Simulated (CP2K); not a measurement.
# doublet CH7BGe+: levels of theory compared

We compute a comparison of 3 runs (PM3, PM6, GFN2-xTB) of doublet CH7BGe+. 

Program for the calculation: CP2K 2026.2.

3 further runs of the same task are left out: 3 set aside as unsound or not needed.

## Step 1: The structure to begin with

The species is CH7BGe+ (10 atoms), meant as a doublet with charge +1. As SMILES of the parent species, `C[BH][GeH3]`. The shape is that of a PBE0-D4/def2-TZVP optimisation. That shape belongs to the parent species and isn't relaxed for this state.

Bond lengths: C1–B2 1.548 Å, B2–Ge3 2.066 Å, C1–H4 1.093 Å, C1–H5 1.106 Å, C1–H6 1.091 Å, B2–H7 1.200 Å, Ge3–H8 1.544 Å, Ge3–H9 1.542 Å, Ge3–H10 1.542 Å. Some angles: C1–B2–Ge3 123.5°, C1–B2–H7 119.3°, Ge3–B2–H7 117.1°, B2–C1–H4 114.7°, B2–C1–H5 102.9°, B2–C1–H6 116.2°, B2–Ge3–H8 109.4°, B2–Ge3–H9 113.8°, B2–Ge3–H10 112.1°, H4–C1–H5 105.3°.

## Step 2: The energy at PM3 (run 1)

Input file calc.inp:

```
&FORCE_EVAL
  METHOD QS
  &DFT
    CHARGE 1
    MULTIPLICITY 2
    SPIN_POLARIZED T
    ! Quickstep
    &QS
      METHOD PM3
      EPS_DEFAULT 1.0E-10
      &SE
        &COULOMB
          CUTOFF [angstrom] 50
          RC_RANGE [angstrom] 0
        &END COULOMB
        &EXCHANGE
          CUTOFF [angstrom] 50
          RC_RANGE [angstrom] 0
        &END EXCHANGE
      &END SE
    &END QS
    &POISSON
      PERIODIC NONE
      POISSON_SOLVER ANALYTIC
    &END POISSON
    &SCF
      SCF_GUESS ATOMIC
      EPS_SCF 1.0E-07
      MAX_SCF 80
      ADDED_MOS 8
      &DIAGONALIZATION
        ALGORITHM STANDARD
      &END DIAGONALIZATION
      &MIXING
        METHOD DIRECT_P_MIXING
        ALPHA 0.4
      &END MIXING
    &END SCF
    &PRINT
      &MOMENTS
        PERIODIC F
        REFERENCE COM
        MAX_MOMENT 1
      &END MOMENTS
      &MO ON
        ENERGIES T
        OCCUPATION_NUMBERS T
        NDIGITS 6
        &EACH
          QS_SCF 0
        &END EACH
        ADD_LAST NUMERIC
      &END MO
      &HIRSHFELD OFF
      &END HIRSHFELD
    &END PRINT
  &END DFT
  &SUBSYS
    &CELL
      ABC 16.6 16.1 16
      PERIODIC NONE
    &END CELL
    &COORD
      C     -1.211300     0.848000    -0.579700
      B     -0.013900    -0.123000    -0.719700
      Ge     1.111300    -0.784600     0.881600
      H     -1.972600     0.748500    -1.357000
      H     -0.747300     1.837300    -0.749600
      H     -1.677100     0.898700     0.405800
      H      0.326000    -0.481700    -1.813000
      H      0.918400    -2.307400     1.048300
      H      0.729200    -0.128900     2.224000
      H      2.620500    -0.558300     0.662100
    &END COORD
    &TOPOLOGY
      &CENTER_COORDINATES
      &END CENTER_COORDINATES
    &END TOPOLOGY
  &END SUBSYS
&END FORCE_EVAL

&GLOBAL
  PROJECT_NAME calc
  RUN_TYPE ENERGY
  PRINT_LEVEL MEDIUM
&END GLOBAL
```

Command:

```sh
$ OMP_NUM_THREADS=1 cp2k.psmp -i calc.inp > calc.out 2>&1
```

What it wrote:

```text
CP2K| version string:                                       CP2K version 2026.2
[...]
 GLOBAL| Method name                                                        CP2K
[...]
 GLOBAL| Run type                                                         ENERGY
[...]
                             - Atoms:                                         10
[...]
                             - Spherical basis functions:                     19
[...]
 Number of electrons:                                                          9
[...]
     1 P_Mix/Diag. 0.40E+00    0.0     0.41728426        -8.9311942800 -8.93E+00
[...]
    36 DIIS/Diag.  0.72E-07    0.0     0.00000008       -13.2559210385 -9.95E-14
  *** SCF run converged in    36 steps ***
  Core-core repulsion energy [eV]:                            735.95729796742546
  Core Hamiltonian energy [eV]:                              -504.99780100740151
  Two-electron integral energy [eV]:                        -1183.34290541965538
  Electronic energy [eV]:                                   -1096.66925371722914
  Total energy [eV]:                                         -360.71195574980374
  Atomic reference energy [eV]:                               371.86017894783095
  Heat of formation [kcal/mol]:                               257.08415466752183
[...]
 SE_DIPOLE| Moment [Debye]          2.54221780      -1.63134700       3.54906635
 SE_DIPOLE| Derivative [a.u.]       0.00000000       0.00000000       0.00000000
 ENERGY| Total FORCE_EVAL ( QS ) energy [hartree]            -13.255921038462510
[...]
```

Run time: 0.26 s. Hardware: 1 thread of Arm Neoverse V2, shared host.

## Step 3: A single-point energy at PM6 (run 2)

Input file molecule.xyz:

```xyz
10

C     -1.211300     0.848000    -0.579700
B     -0.013900    -0.123000    -0.719700
Ge     1.111300    -0.784600     0.881600
H     -1.972600     0.748500    -1.357000
H     -0.747300     1.837300    -0.749600
H     -1.677100     0.898700     0.405800
H      0.326000    -0.481700    -1.813000
H      0.918400    -2.307400     1.048300
H      0.729200    -0.128900     2.224000
H      2.620500    -0.558300     0.662100
```

Input file mol.inp:

```
&GLOBAL
  PROJECT mol
  RUN_TYPE ENERGY
  PRINT_LEVEL MEDIUM
&END GLOBAL
&FORCE_EVAL
  METHOD QUICKSTEP
  &DFT
    CHARGE 1
    MULTIPLICITY 2
    UKS T
    &QS
      METHOD PM6
      EPS_DEFAULT 1.0E-10
      &SE
        &COULOMB
          CUTOFF [angstrom] 50
          RC_RANGE [angstrom] 0
        &END COULOMB
        &EXCHANGE
          CUTOFF [angstrom] 50
          RC_RANGE [angstrom] 0
        &END EXCHANGE
      &END SE
    &END QS
    &POISSON
      PERIODIC NONE
      POISSON_SOLVER ANALYTIC
    &END POISSON
    &SCF
      SCF_GUESS ATOMIC
      EPS_SCF 1.0E-06
      MAX_SCF 150
      ADDED_MOS 4
      &DIAGONALIZATION
        ALGORITHM STANDARD
      &END DIAGONALIZATION
      &MIXING
        METHOD DIRECT_P_MIXING
        ALPHA 0.4
      &END MIXING
    &END SCF
    &PRINT
      &MOMENTS
        PERIODIC F
        REFERENCE COM
        MAX_MOMENT 1
      &END MOMENTS
      &MO ON
        ENERGIES T
        OCCUPATION_NUMBERS T
        NDIGITS 6
        &EACH
          QS_SCF 0
        &END EACH
        ADD_LAST NUMERIC
      &END MO
      &HIRSHFELD OFF
      &END HIRSHFELD
    &END PRINT
  &END DFT
  &SUBSYS
    &CELL
      ABC [angstrom] 16.6 16.1 16
      PERIODIC NONE
    &END CELL
    &TOPOLOGY
      COORD_FILE_NAME molecule.xyz
      COORD_FILE_FORMAT XYZ
      &CENTER_COORDINATES
      &END CENTER_COORDINATES
    &END TOPOLOGY
  &END SUBSYS
&END FORCE_EVAL
```

Command:

```sh
$ OMP_NUM_THREADS=1 cp2k.psmp -i mol.inp -o mol.out
```

What it wrote:

```text
CP2K| version string:                                       CP2K version 2026.2
[...]
 GLOBAL| Method name                                                        CP2K
[...]
 GLOBAL| Run type                                                         ENERGY
[...]
                             - Atoms:                                         10
[...]
                             - Spherical basis functions:                     19
[...]
 Number of electrons:                                                          9
[...]
     1 P_Mix/Diag. 0.40E+00    0.0     0.42082481        -7.9035124439 -7.90E+00
[...]
    21 DIIS/Diag.  0.18E-06    0.0     0.00000072       -12.6476765873 -1.13E-11
  *** SCF run converged in    21 steps ***
  Core-core repulsion energy [eV]:                            769.61050370224029
  Core Hamiltonian energy [eV]:                              -511.49049291291720
  Two-electron integral energy [eV]:                        -1204.56158660211463
  Electronic energy [eV]:                                   -1113.77128621397446
  Total energy [eV]:                                         -344.16078251173428
  Atomic reference energy [eV]:                               353.13115034783084
  Heat of formation [kcal/mol]:                               206.86161294364081
[...]
 SE_DIPOLE| Moment [Debye]          1.45401543      -1.19941186       2.40949223
 SE_DIPOLE| Derivative [a.u.]       0.00000000       0.00000000       0.00000000
 ENERGY| Total FORCE_EVAL ( QS ) energy [hartree]            -12.647676587341675
[...]
```

Wall time 0.24 s (1 thread of Arm Neoverse V2, shared host).

## Step 4: A single-point energy at GFN2-xTB (run 3)

Input file molecule.pdb:

```
HETATM    1 C    MOL A   1      -1.211   0.848  -0.580  1.00  0.00           C
HETATM    2 B    MOL A   1      -0.014  -0.123  -0.720  1.00  0.00           B
HETATM    3 Ge   MOL A   1       1.111  -0.785   0.882  1.00  0.00          GE
HETATM    4 H    MOL A   1      -1.973   0.748  -1.357  1.00  0.00           H
HETATM    5 H    MOL A   1      -0.747   1.837  -0.750  1.00  0.00           H
HETATM    6 H    MOL A   1      -1.677   0.899   0.406  1.00  0.00           H
HETATM    7 H    MOL A   1       0.326  -0.482  -1.813  1.00  0.00           H
HETATM    8 H    MOL A   1       0.918  -2.307   1.048  1.00  0.00           H
HETATM    9 H    MOL A   1       0.729  -0.129   2.224  1.00  0.00           H
HETATM   10 H    MOL A   1       2.620  -0.558   0.662  1.00  0.00           H
END
```

Input file mol.inp:

```
&GLOBAL
  PROJECT_NAME mol
  RUN_TYPE ENERGY
  PRINT_LEVEL MEDIUM
&END GLOBAL

&FORCE_EVAL
  METHOD QS
  &DFT
    CHARGE 1
    MULTIPLICITY 2
    LSD T
    ! Quickstep
    &QS
      METHOD XTB
      EPS_DEFAULT 1.0E-10
      &XTB
        GFN_TYPE TBLITE
        &TBLITE
          METHOD GFN2
        &END TBLITE
        CHECK_ATOMIC_CHARGES F
      &END XTB
    &END QS
    &POISSON
      PERIODIC NONE
      POISSON_SOLVER ANALYTIC
    &END POISSON
    ! SCF settings
    &SCF
      SCF_GUESS ATOMIC
      EPS_SCF 1.0E-07
      MAX_SCF 150
      ADDED_MOS 4
      &DIAGONALIZATION
        ALGORITHM STANDARD
      &END DIAGONALIZATION
      &MIXING
        METHOD DIRECT_P_MIXING
        ALPHA 0.4
      &END MIXING
      &SMEAR ON
        METHOD FERMI_DIRAC
        ELECTRONIC_TEMPERATURE [K] 300
        FIXED_MAGNETIC_MOMENT 1.0
      &END SMEAR
    &END SCF
    ! extra output
    &PRINT
      &MOMENTS
        PERIODIC F
        REFERENCE COM
        MAX_MOMENT 1
      &END MOMENTS
      &MO ON
        ENERGIES T
        OCCUPATION_NUMBERS T
        NDIGITS 6
        &EACH
          QS_SCF 0
        &END EACH
        ADD_LAST NUMERIC
      &END MO
      &HIRSHFELD OFF
      &END HIRSHFELD
    &END PRINT
  &END DFT
  ! structure
  &SUBSYS
    &CELL
      ABC 20.6 20.1 20
      PERIODIC NONE
    &END CELL
    &TOPOLOGY
      COORD_FILE_NAME molecule.pdb
      COORD_FILE_FORMAT PDB
      CONN_FILE_FORMAT OFF
      &CENTER_COORDINATES
      &END CENTER_COORDINATES
    &END TOPOLOGY
  &END SUBSYS
&END FORCE_EVAL
```

Command:

```sh
$ OMP_NUM_THREADS=1 cp2k.psmp -i mol.inp -o mol.out
```

What it wrote:

```text
CP2K| version string:                                       CP2K version 2026.2
[...]
 GLOBAL| Method name                                                        CP2K
[...]
 GLOBAL| Run type                                                         ENERGY
[...]
                             - Atoms:                                         10
[...]
                             - Spherical basis functions:                     24
[...]
 Number of electrons:                                                          9
[...]
  *** SCF run converged in    21 steps ***
[...]
  Fermi energy:                                                -0.57665333198653
[...]
 TB_DIPOLE| Moment [Debye]         -2.43911989       1.84722047      -2.27990540
 TB_DIPOLE| Derivative [a.u.]       0.00000000       0.00000000       0.00000000
[...]
 ENERGY| Total FORCE_EVAL ( QS ) energy [hartree]             -8.337277875383533
[...]
```

It took 0.24 s on 1 thread of Arm Neoverse V2, shared host.

## Step 5: All runs side by side

```csv
run,level,SCF convergence threshold,iteration cap,energy (Eh),HOMO energy (eV),LUMO energy (eV),heat of formation (kcal/mol),wall time
1,PM3,1e-07,80,-13.255921,-16.27,-9.47,257.1,0.26 s
2,PM6,1e-06,150,-12.647677,-15.57,-9.45,206.9,0.24 s
3,GFN2-xTB,1e-07,150,-8.337278,-16.61,-16.35,–,0.24 s
```

## Step 6: Summary of results

```
                                 quantity         value
                      run 3: total energy   -8.33728 Eh
run 3: HOMO energy (highest over α and β)     -16.61 eV
 run 3: LUMO energy (lowest over α and β)     -16.35 eV
                 run 3: dispersion energy  -7.98 kJ/mol
```

What this shows: Force-field and semi-empirical energies have zeros of their own, so their totals don't compare. All runs together took 0.74 s, the longest 0.26 s.
